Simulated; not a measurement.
**H₇NOSi (built from SMILES N[SiH2]O.[H][H]): search for a transition state**

Aim: find the saddle point of a four-centre ligand exchange that is to form Si1–H7, N2–H6 and break Si1–N2, H6–H7, prove it by its vibrations, and relax downhill on both sides to see what it joins.

Method: PBE0-D4, def2-SVP first, then def2-TZVP; program: unnamed code, Gaussian basis.

31 further runs of the same task are left out: 31 set aside as unsound or not needed.

## (1) The system as given

The guess: 10 atoms, charge 0, spin multiplicity 1.

Atoms are counted from 1 here; the program's logs count them from 0.

Bond lengths: Si1–H3 1.468 Å, Si1–H4 1.456 Å, Si1–O5 1.620 Å, N2–H8 1.009 Å, N2–H9 1.013 Å, O5–H10 0.954 Å. Angles: H3–Si1–H4 105.2°, H3–Si1–O5 96.6°, H4–Si1–O5 121.2°, H8–N2–H9 107.4°, Si1–O5–H10 121.6°.

As a file:

```xyz
10

Si   -0.8074   -0.2511    0.0337
N     1.3046   -0.4321    0.1090
H    -1.0256   -1.5052   -0.6979
H    -1.6544   -0.3450    1.2138
O    -1.1790    0.7441   -1.1890
H     0.9718    0.7108    0.7385
H     0.1005    1.1040    0.9661
H     1.6158   -1.1843    0.7060
H     1.7825   -0.5323   -0.7788
H    -1.1090    1.6910   -1.1014
```

Distances that are to change: Si1–H7 1.88 Å, N2–H6 1.35 Å, Si1–N2 2.12 Å, H6–H7 0.98 Å.

## (2) Relaxing the guess with the reacting distances held

hold/in.yaml reads:

```yaml
crystal:
  periodic: [false, false, false]
  atoms:
    - {symbol: Si, position_ang: [-0.807400, -0.251100, 0.033700]}
    - {symbol: N, position_ang: [1.304600, -0.432100, 0.109000]}
    - {symbol: H, position_ang: [-1.025600, -1.505200, -0.697900]}
    - {symbol: H, position_ang: [-1.654400, -0.345000, 1.213800]}
    - {symbol: O, position_ang: [-1.179000, 0.744100, -1.189000]}
    - {symbol: H, position_ang: [0.971800, 0.710800, 0.738500]}
    - {symbol: H, position_ang: [0.100500, 1.104000, 0.966100]}
    - {symbol: H, position_ang: [1.615800, -1.184300, 0.706000]}
    - {symbol: H, position_ang: [1.782500, -0.532300, -0.778800]}
    - {symbol: H, position_ang: [-1.109000, 1.691000, -1.101400]}
basis:
  gaussian: {orbitals: def2-SVP}
hamiltonian: {xc: pbe0, dispersion: d4}
relax: {f_tol: 0.08, max_steps: 120, escape_saddle: false, constraints: [{distance: [0, 6]}, {distance: [1, 5]}, {distance: [0, 1]}, {distance: [5, 6]}]}
```

No record of the launch command was kept for these runs.

Further steps of the session: Saddle search in the small basis; Saddle search in triple zeta; Vibrations at the point found; Relaxing after a step of 0.30 Å one way along the mode; Relaxing after a step of 0.30 Å the other way along the mode.

**Question.** What will these runs give? Wanted: imaginary mode; barrier from the start side; barrier from the end side; energy of the step; pairs that change; zero-point energy at the saddle.

**Answer**, as computed:

| quantity | value |
| --- | --- |
| imaginary mode | 1290i cm⁻¹ |
| barrier from the start side | 43.8 kcal/mol |
| barrier from the end side | 36.9 kcal/mol |
| energy of the step | +6.9 kcal/mol |
| pairs that change | Si1–H7 formed, N2–H6 formed, Si1–N2 broken, H6–H7 broken |
| zero-point energy at the saddle | 1.974 eV |

What this shows: One imaginary mode, 1290i cm⁻¹, makes this a first-order saddle. The two relaxations end on the structures that were planned. At PBE0-D4/def2-TZVP the electronic barrier is 43.8 kcal/mol, about 74 kT at 298 K, and the step runs 6.9 kcal/mol uphill. The barrier is thin enough for tunnelling; the leading (Wigner) term alone is a factor of 2.6 at 298 K. A step off the saddle overshot and began above it in energy, so the link to its end is likely but not proven.

Time and hardware: 135 of the runs behind this (inputs of 2 to 10 atoms) needed 0.1 s to 1.7 min of wall time each (median 2 s), on 2 threads (processor not recorded). Among them: PBE0-D4/def2-TZVPP (7 runs, 2 to 10 atoms), 0.15 to 2.4 s each; PBE0-D4/def2-TZVP relaxation (4 runs, 2 to 8 atoms), 0.15 to 24 s each; PBE0-D4/def2-SVP (10 atoms), 13 s; PBE0-D4/def2-TZVP (2 runs, 10 atoms), 41 to 45 s each; PBE0-D4/def2-TZVP vibrational analysis (7 runs, 2 to 10 atoms), 0.2 s to 1.7 min each. The times give a sense of scale, and aren't a controlled comparison. The program was a development build.
